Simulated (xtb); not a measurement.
# GFN1-xTB run of C4H12Mg2 ((EtMg-mu-H)2)

Aim: the vertical ionisation energy of C4H12Mg2 ((EtMg-mu-H)2) at GFN1-xTB, from 2 runs. 

The results are computed with xtb 6.7.1.

10 further runs of the same task are left out: 10 set aside as unsound or not needed.

**1. The structure to begin with**

C4H12Mg2: 18 atoms, total charge 0, spin state singlet. The shape comes from GFN1-xTB, which is rough for such elements, and wasn't checked as a minimum.

Some bond lengths: Mg1–C2 2.099 Å, C2–C3 1.526 Å, Mg5–C6 2.099 Å, C6–C7 1.527 Å, Mg1–H4 1.953 Å, H4–Mg5 1.946 Å, Mg1–H8 1.946 Å, Mg5–H8 1.952 Å, C2–H9 1.093 Å, C2–H10 1.094 Å, C3–H11 1.095 Å, C3–H12 1.096 Å, C3–H13 1.095 Å, C6–H14 1.093 Å, C6–H15 1.094 Å, C7–H16 1.096 Å. Some angles: Mg1–C2–C3 105.9°, Mg5–C6–C7 106.4°, Mg1–H4–Mg5 90.7°, Mg1–H8–Mg5 90.7°, Mg1–C2–H9 113.2°, Mg1–C2–H10 111.8°, C3–C2–H9 109.3°, C3–C2–H10 109.2°, C2–Mg1–H4 130.6°, C2–Mg1–H8 130.0°.

**2. Energy and gradient at GFN1-xTB**

coord reads:

```
$coord
      0.263635691647      1.160405224088     -3.714200006168  mg
      3.347895494171     -0.897317553017     -5.123822311572  c
      4.056240434725     -2.776593492174     -3.053608444783  c
      0.115235499080      3.807231223284     -1.146950374080  h
     -2.992211242994      2.383058026721      0.208096640844  mg
     -4.268116527819      2.022932919151      3.947335518163  c
     -2.255690485921      0.506597779490      5.352195713733  c
     -3.044556656646     -0.002853486448     -2.605800045030  h
      2.911330964860     -1.928748969099     -6.859875907743  h
      4.969469481712      0.321650283673     -5.518510509961  h
      2.505455587813     -4.093184580462     -2.673055397806  h
      4.536079692290     -1.804612859973     -1.288415271770  h
      5.703458005778     -3.891172857739     -3.626289946851  h
     -4.540936288431      3.836918820701      4.898000039679  h
     -6.064792538068      1.004276051671      4.031957454024  h
     -1.932339448736     -1.330272705430      4.453630941473  h
     -2.852825044041      0.155977994327      7.301637183897  h
     -0.457313722159      1.525708181239      5.417674723951  h
$end
```

The run is started by

```console
$ xtb coord --json -c 0 --gfn 1 --grad | tee run.log
```

Output:

```text
* xtb version 6.7.1
[...]
          :  # basis functions                  48          :
[...]
          :  # electrons                        32          :
[...]
          :  Hamiltonian                  GFN1-xTB          :
[...]
          :  net charge                          0          :
          :  unpaired electrons                  0          :
[...]
   *** convergence criteria satisfied after 11 iterations ***
[...]
         ::                     SUMMARY                     ::
         :::::::::::::::::::::::::::::::::::::::::::::::::::::
         :: total energy             -16.296566803842 Eh    ::
         :: gradient norm              0.000785751515 Eh/a0 ::
         :: HOMO-LUMO gap              3.039111313786 eV    ::
         ::.................................................::
         :: SCC energy               -16.487045015225 Eh    ::
         :: -> electrostatic           0.017519816057 Eh    ::
         :: repulsion energy           0.196347794169 Eh    ::
         :: dispersion energy         -0.005869582785 Eh    ::
         :: halogen bond corr.         0.000000000000 Eh    ::
         :: add. restraining           0.000000000000 Eh    ::
         :: total charge              -0.000000000000 e     ::
         :::::::::::::::::::::::::::::::::::::::::::::::::::::
[...]
        16        2.0000           -0.3807243             -10.3600 (HOMO)
        17                         -0.2690390              -7.3209 (LUMO)
[...]
     #   Z sym  total        # sym  WBO       # sym  WBO       # sym  WBO
 ---------------------------------------------------------------------------
     1  12 mg   2.209 --     2 c    0.816     8 h    0.427     4 h    0.422
                             5 mg   0.345
     2   6 c    3.845 --     3 c    1.021     9 h    0.960    10 h    0.958
                             1 mg   0.816
     3   6 c    3.996 --     2 c    1.021    13 h    0.975    11 h    0.970
                            12 h    0.967
     4   1 h    0.957 --     5 mg   0.427     1 mg   0.422
     5  12 mg   2.207 --     6 c    0.815     4 h    0.427     8 h    0.422
                             1 mg   0.345
     6   6 c    3.845 --     7 c    1.021    14 h    0.960    15 h    0.958
                             5 mg   0.815
     7   6 c    3.996 --     6 c    1.021    17 h    0.976    18 h    0.971
                            16 h    0.967
[...]
          | TOTAL ENERGY              -16.296566803842 Eh   |
          | GRADIENT NORM               0.000785751515 Eh/α |
          | HOMO-LUMO GAP               3.039111313786 eV   |
           -------------------------------------------------
[...]
```

Standard error:

```text
normal termination of xtb
```

Wall time 0.084 s (1 thread of Intel Xeon Platinum 8259CL at 2.50GHz (Skylake/Cascade Lake), shared host).

**3. The doublet cation**

coord reads:

```
$coord angs
     0.1395100     0.6140600    -1.9654700  Mg
     1.7716300    -0.4748400    -2.7114100  C
     2.1464700    -1.4693100    -1.6159000  C
     0.0609800     2.0147000    -0.6069400  H
    -1.5834100     1.2610600     0.1101200  Mg
    -2.2585900     1.0704900     2.0888400  C
    -1.1936600     0.2680800     2.8322600  C
    -1.6111100    -0.0015100    -1.3789300  H
     1.5406100    -1.0206500    -3.6300900  H
     2.6297300     0.1702100    -2.9202700  H
     1.3258300    -2.1660200    -1.4145200  H
     2.4003900    -0.9549600    -0.6818000  H
     3.0181400    -2.0591200    -1.9189500  H
    -2.4029600     2.0304100     2.5919100  H
    -3.2093500     0.5314400     2.1336200  H
    -1.0225500    -0.7039500     2.3567600  H
    -1.5096500     0.0825400     3.8638600  H
    -0.2420000     0.8073700     2.8669100  H
$end
```

The run is started by

```console
$ xtb --json --grad --chrg 1 --uhf 1 --gfn 1 -P 1 -- coord | tee run.log
```

Output:

```text
* xtb version 6.7.1
[...]
          :  # basis functions                  48          :
[...]
          :  # electrons                        31          :
[...]
          :  Hamiltonian                  GFN1-xTB          :
[...]
          :  net charge                          1          :
          :  unpaired electrons                  1          :
[...]
   *** convergence criteria satisfied after 12 iterations ***
[...]
         ::                     SUMMARY                     ::
         :::::::::::::::::::::::::::::::::::::::::::::::::::::
         :: total energy             -15.825825453871 Eh    ::
         :: gradient norm              0.054127115137 Eh/a0 ::
         :: HOMO-LUMO gap              3.035530608635 eV    ::
         ::.................................................::
         :: SCC energy               -16.016303665259 Eh    ::
         :: -> electrostatic           0.096818676841 Eh    ::
         :: repulsion energy           0.196347794174 Eh    ::
         :: dispersion energy         -0.005869582785 Eh    ::
         :: halogen bond corr.         0.000000000000 Eh    ::
         :: add. restraining           0.000000000000 Eh    ::
         :: total charge               1.000000000457 e     ::
         :::::::::::::::::::::::::::::::::::::::::::::::::::::
[...]
        16        1.0000           -0.5604992             -15.2520 (HOMO)
        17                         -0.4489455             -12.2164 (LUMO)
[...]
     #   Z sym  total        # sym  WBO       # sym  WBO       # sym  WBO
 ---------------------------------------------------------------------------
     1  12 Mg   2.170 --     2 C    0.628     8 H    0.438     4 H    0.433
                             5 Mg   0.391
     2   6 C    3.728 --     3 C    1.055     9 H    0.948    10 H    0.947
                             1 Mg   0.628
     3   6 C    3.982 --     2 C    1.055    11 H    0.961    12 H    0.957
                            13 H    0.932
     4   1 H    0.979 --     5 Mg   0.438     1 Mg   0.433
     5  12 Mg   2.169 --     6 C    0.628     4 H    0.438     8 H    0.433
                             1 Mg   0.391
     6   6 C    3.728 --     7 C    1.055    14 H    0.948    15 H    0.947
                             5 Mg   0.628
     7   6 C    3.982 --     6 C    1.055    18 H    0.962    16 H    0.957
                            17 H    0.931
[...]
          | TOTAL ENERGY              -15.825825453871 Eh   |
          | GRADIENT NORM               0.054127115137 Eh/α |
          | HOMO-LUMO GAP               3.035530608635 eV   |
           -------------------------------------------------
[...]
```

Standard error:

```text
normal termination of xtb
```

Run time: 0.071 s. Hardware: 1 thread of Intel Xeon Platinum 8259CL at 2.50GHz (Skylake/Cascade Lake), shared host.

**4. Summary of results**

Level: GFN1-xTB.

| quantity | value |
| --- | --- |
| singlet C4H12Mg2: total energy | -16.29657 Eh |
| singlet C4H12Mg2: dipole moment | 0.64 D |
| singlet C4H12Mg2: HOMO energy | -10.36 eV |
| singlet C4H12Mg2: LUMO energy | -7.32 eV |
| singlet C4H12Mg2: HOMO–LUMO gap | 3.04 eV |
| singlet C4H12Mg2: dispersion energy | -15.41 kJ/mol |
| singlet C4H12Mg2: largest force on an atom | 0.022 eV/Å |
| doublet cation: total energy | -15.82583 Eh |
| doublet cation: HOMO energy (partly filled) | -15.25 eV |
| doublet cation: LUMO energy | -12.22 eV |
| doublet cation: dispersion energy | -15.41 kJ/mol |
| doublet cation: largest force on an atom | 1.646 eV/Å |
| vertical ionisation energy (to the doublet cation) | 12.810 eV |

The vertical ionisation energy comes to 12.81 eV (295 kcal/mol). xTB total energies overstate such differences by several eV unless an empirical shift is taken off; none is applied here.
